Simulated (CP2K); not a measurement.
**C5H14N2 (bis(dimethylamino)methane) at PM3**

Aim: the vertical electron affinity of C5H14N2 (bis(dimethylamino)methane) at PM3, from 2 runs. 

Program for the calculation: CP2K 2026.2.

1 further run of the same task is left out (set aside as unsound or not needed).

## Step 1: The molecule

C5H14N2: 21 atoms, total charge 0, spin state singlet. As SMILES, `CN(C)CN(C)C`. The shape is that of a GFN2-xTB optimisation. This is one conformer, not always the lowest.

Some bond lengths: C1–N2 1.449 Å, N2–C3 1.446 Å, N2–C4 1.448 Å, C4–N5 1.448 Å, N5–C6 1.449 Å, N5–C7 1.446 Å, C1–H8 1.087 Å, C1–H9 1.089 Å, C1–H10 1.101 Å, C3–H11 1.102 Å, C3–H12 1.089 Å, C3–H13 1.089 Å, C4–H14 1.107 Å, C4–H15 1.107 Å, C6–H16 1.101 Å, C6–H17 1.089 Å. Some angles: C1–N2–C3 111.6°, C1–N2–C4 111.1°, C3–N2–C4 111.9°, N2–C4–N5 110.1°, C4–N5–C6 111.1°, C4–N5–C7 111.9°, C6–N5–C7 111.6°, N2–C1–H8 108.3°, N2–C1–H9 109.1°, N2–C1–H10 112.3°.

## Step 2: Energy and gradient at PM3

The input, molecule.xyz:

```xyz
21

C      1.211480    -1.585520    -0.248350
N     -0.018820    -0.971100    -0.704280
C     -0.978760    -1.961560    -1.137800
C     -0.568720    -0.091440     0.305650
N      0.328230     1.020830     0.539450
C      0.450200     1.850960    -0.641670
C     -0.063820     1.795750     1.695410
H      1.877350    -0.799940     0.099100
H      1.675880    -2.112000    -1.080580
H      1.043450    -2.298980     0.573540
H     -1.297100    -2.634000    -0.324420
H     -0.529840    -2.562360    -1.927400
H     -1.859150    -1.461110    -1.539590
H     -0.713530    -0.617280     1.269050
H     -1.559890     0.251950    -0.048250
H     -0.483680     2.385680    -0.875410
H      1.242870     2.580590    -0.483300
H      0.709250     1.212710    -1.482460
H     -1.059470     2.255660     1.584860
H     -0.073430     1.153620     2.575600
H      0.667490     2.587550     1.850870
```

The input, molecule.inp:

```
&FORCE_EVAL
  METHOD Quickstep
  &DFT
    CHARGE 0
    MULTIPLICITY 1
    &QS
      METHOD PM3
      EPS_DEFAULT 1.0E-10
      &SE
        &COULOMB
          CUTOFF [angstrom] 50
          RC_RANGE [angstrom] 0
        &END
        &EXCHANGE
          CUTOFF [angstrom] 50
          RC_RANGE [angstrom] 0
        &END
      &END
    &END
    &POISSON
      PERIODIC NONE
      POISSON_SOLVER ANALYTIC
    &END
    &SCF
      SCF_GUESS ATOMIC
      EPS_SCF 1.0E-07
      MAX_SCF 80
      ADDED_MOS 4
      &DIAGONALIZATION
        ALGORITHM STANDARD
      &END
      &MIXING
        METHOD DIRECT_P_MIXING
        ALPHA 0.4
      &END
    &END
    &PRINT
      &MOMENTS
        PERIODIC F
        REFERENCE COM
        MAX_MOMENT 1
      &END
      &MO ON
        ENERGIES T
        OCCUPATION_NUMBERS T
        NDIGITS 6
        &EACH
          QS_SCF 0
        &END
        ADD_LAST NUMERIC
      &END
      &HIRSHFELD OFF
      &END
    &END
  &END
  ! structure
  &SUBSYS
    &CELL
      ABC [angstrom] 13.7 15.2 14.5
      PERIODIC NONE
    &END
    &TOPOLOGY
      COORD_FILE_NAME molecule.xyz
      COORD_FILE_FORMAT XYZ
      &CENTER_COORDINATES
      &END
    &END
  &END
  &PRINT
    &FORCES ON
    &END
  &END
&END

&GLOBAL
  PROJECT molecule
  RUN_TYPE ENERGY_FORCE
  PRINT_LEVEL MEDIUM
&END
```

The run is started by

```
$ OMP_NUM_THREADS=1 cp2k.psmp -i molecule.inp -o molecule.out
```

Standard output:

```text
CP2K| version string:                                       CP2K version 2026.2
[...]
 GLOBAL| Method name                                                        CP2K
[...]
 GLOBAL| Run type                                                   ENERGY_FORCE
[...]
                             - Atoms:                                         21
[...]
                             - Spherical basis functions:                     42
[...]
 Number of electrons:                                                         44
[...]
     1 P_Mix/Diag. 0.40E+00    0.0     0.76432429       -28.5954300383 -2.86E+01
[...]
    18 DIIS/Diag.  0.55E-07    0.0     0.00000005       -41.6345030453 -5.68E-14
  *** SCF run converged in    18 steps ***
  Core-core repulsion energy [eV]:                           4713.67965853959595
  Core Hamiltonian energy [eV]:                             -1697.26417423760995
  Two-electron integral energy [eV]:                        -8298.69585668941181
  Electronic energy [eV]:                                   -5846.61210258231586
  Total energy [eV]:                                        -1132.93244404271991
  Atomic reference energy [eV]:                              1132.88736203433405
  Heat of formation [kcal/mol]:                                -1.03961589310896
[...]
 SE_DIPOLE| Moment [Debye]          1.16163919       0.18693535      -0.62068249
 SE_DIPOLE| Derivative [a.u.]       0.00000000       0.00000000       0.00000000
 ENERGY| Total FORCE_EVAL ( QS ) energy [hartree]            -41.634503045303930
 FORCES| Atomic forces [hartree/bohr]
 FORCES|   Atom     x               y               z               |f|
 FORCES|      1  1.95108688E-02 -1.44369482E-02  6.37855505E-03   2.50955263E-02
 FORCES|      2  9.85773281E-03  7.45117487E-05 -1.83364223E-02   2.08183772E-02
 FORCES|      3 -1.79241180E-02 -1.78659007E-02 -5.57955170E-03   2.59151656E-02
 FORCES|      4 -3.51809018E-02 -5.65259846E-03  1.88894781E-02   4.03293950E-02
 FORCES|      5  2.01265766E-02  4.71249248E-03  2.26917632E-03   2.07950915E-02
 FORCES|      6  1.57178372E-03  1.77631275E-02 -1.76665890E-02   2.51019436E-02
 FORCES|      7 -9.20166702E-03  1.34976535E-02  2.01588021E-02   2.59467653E-02
 FORCES|      8  8.89604553E-03  1.91760619E-03  1.82992058E-03   9.28253461E-03
 FORCES|      9  3.86898611E-03 -2.99975741E-03 -3.75879142E-03   6.17220471E-03
 FORCES|     10  2.28845107E-03 -1.59448476E-03  9.23939941E-04   2.93820608E-03
 FORCES|     11 -1.52497871E-03 -1.41211317E-03 -8.16110211E-04   2.23285905E-03
 FORCES|     12  1.19536547E-03 -4.00328074E-03 -4.74797157E-03   6.32442798E-03
 FORCES|     13 -5.38590069E-03  1.35677049E-03 -2.79324168E-03   6.21698894E-03
[...]
```

Wall time 0.3 s (1 thread of Arm Neoverse V1, shared host).

## Step 3: The doublet anion, same level

molecule.xyz is that of step 2.

The input, qs.inp:

```
&GLOBAL
  PROJECT_NAME qs
  RUN_TYPE ENERGY_FORCE
  PRINT_LEVEL MEDIUM
&END GLOBAL

&FORCE_EVAL
  METHOD Quickstep
  &DFT
    CHARGE -1
    MULTIPLICITY 2
    UKS T
    &QS
      METHOD PM3
      EPS_DEFAULT 1.0E-10
      &SE
        &COULOMB
          CUTOFF [angstrom] 50
          RC_RANGE [angstrom] 0
        &END COULOMB
        &EXCHANGE
          CUTOFF [angstrom] 50
          RC_RANGE [angstrom] 0
        &END EXCHANGE
      &END SE
    &END QS
    # cluster boundary conditions
    &POISSON
      PERIODIC NONE
      POISSON_SOLVER ANALYTIC
    &END POISSON
    &SCF
      SCF_GUESS ATOMIC
      EPS_SCF 1.0E-07
      MAX_SCF 40
      &OT ON
        MINIMIZER DIIS
        PRECONDITIONER FULL_SINGLE_INVERSE
      &END OT
      &OUTER_SCF
        EPS_SCF 1.0E-07
        MAX_SCF 5
      &END OUTER_SCF
    &END SCF
    &PRINT
      &MOMENTS
        PERIODIC F
        REFERENCE COM
        MAX_MOMENT 1
      &END MOMENTS
      &MO_CUBES
        NLUMO 3
        NHOMO -1
        WRITE_CUBE F
      &END MO_CUBES
      &HIRSHFELD OFF
      &END HIRSHFELD
    &END PRINT
  &END DFT
  &SUBSYS
    # vacuum box
    &CELL
      ABC [angstrom] 13.7 15.2 14.5
      PERIODIC NONE
    &END CELL
    &TOPOLOGY
      COORD_FILE_NAME molecule.xyz
      COORD_FILE_FORMAT XYZ
      &CENTER_COORDINATES
      &END CENTER_COORDINATES
    &END TOPOLOGY
  &END SUBSYS
  &PRINT
    &FORCES ON
    &END FORCES
  &END PRINT
&END FORCE_EVAL
```

The run is started by

```
$ OMP_NUM_THREADS=1 cp2k.psmp -i qs.inp -o qs.out
```

Standard output (excerpt; [...] marks lines left out):

```text
CP2K| version string:                                       CP2K version 2026.2
[...]
 GLOBAL| Method name                                                        CP2K
[...]
 GLOBAL| Run type                                                   ENERGY_FORCE
[...]
                             - Atoms:                                         21
[...]
                             - Spherical basis functions:                     42
[...]
 Number of electrons:                                                         23
[...]
     1 OT DIIS     0.80E-01    0.0     0.11117292       -31.3838205578 -3.14E+01
[...]
    40 OT DIIS     0.80E-01    0.0     0.00000010       -41.5532231467 -2.32E-11
  *** SCF run converged in    40 steps ***
  Core-core repulsion energy [eV]:                           4713.67965853959595
  Core Hamiltonian energy [eV]:                             -1714.56575223554933
  Two-electron integral energy [eV]:                        -8259.66922365010942
  Electronic energy [eV]:                                   -5844.40036406060335
  Total energy [eV]:                                        -1130.72070552100786
  Atomic reference energy [eV]:                              1132.88736203433405
  Heat of formation [kcal/mol]:                                49.96429011951604
[...]
 SE_DIPOLE| Moment [Debye]          0.52862200       0.05447352      -0.29620130
 SE_DIPOLE| Derivative [a.u.]       0.00000000       0.00000000       0.00000000
 *** WARNING in qs_scf_post_se.F:140 :: Printing of MO cube files not ***
 *** implemented for Semi-Empirical method.                           ***
 ENERGY| Total FORCE_EVAL ( QS ) energy [hartree]            -41.553223146686378
[...]
```

It took 2.5 s on 1 thread of Arm Neoverse V1, shared host.

## Step 4: Results

At PM3:

```
                                                  quantity          value
                             singlet C5H14N2: total energy   -41.63450 Eh
                            singlet C5H14N2: dipole moment         1.33 D
                              singlet C5H14N2: HOMO energy       -8.94 eV
                              singlet C5H14N2: LUMO energy        2.61 eV
                            singlet C5H14N2: HOMO–LUMO gap       11.56 eV
singlet C5H14N2: heat of formation at this unrelaxed shape  -1.0 kcal/mol
                 singlet C5H14N2: largest force on an atom     2.074 eV/Å
                               doublet anion: total energy   -41.55322 Eh
  doublet anion: heat of formation at this unrelaxed shape  50.0 kcal/mol
                   doublet anion: largest force on an atom     1.793 eV/Å
         vertical electron affinity (to the doublet anion)      -2.212 eV
```

**Reading.** The anion lies 2.21 eV (51 kcal/mol) above the neutral: the electron isn't bound at this level. The largest force (singlet C5H14N2) is 2.07 eV/Å: the shape isn't a stationary point for this species at this level.
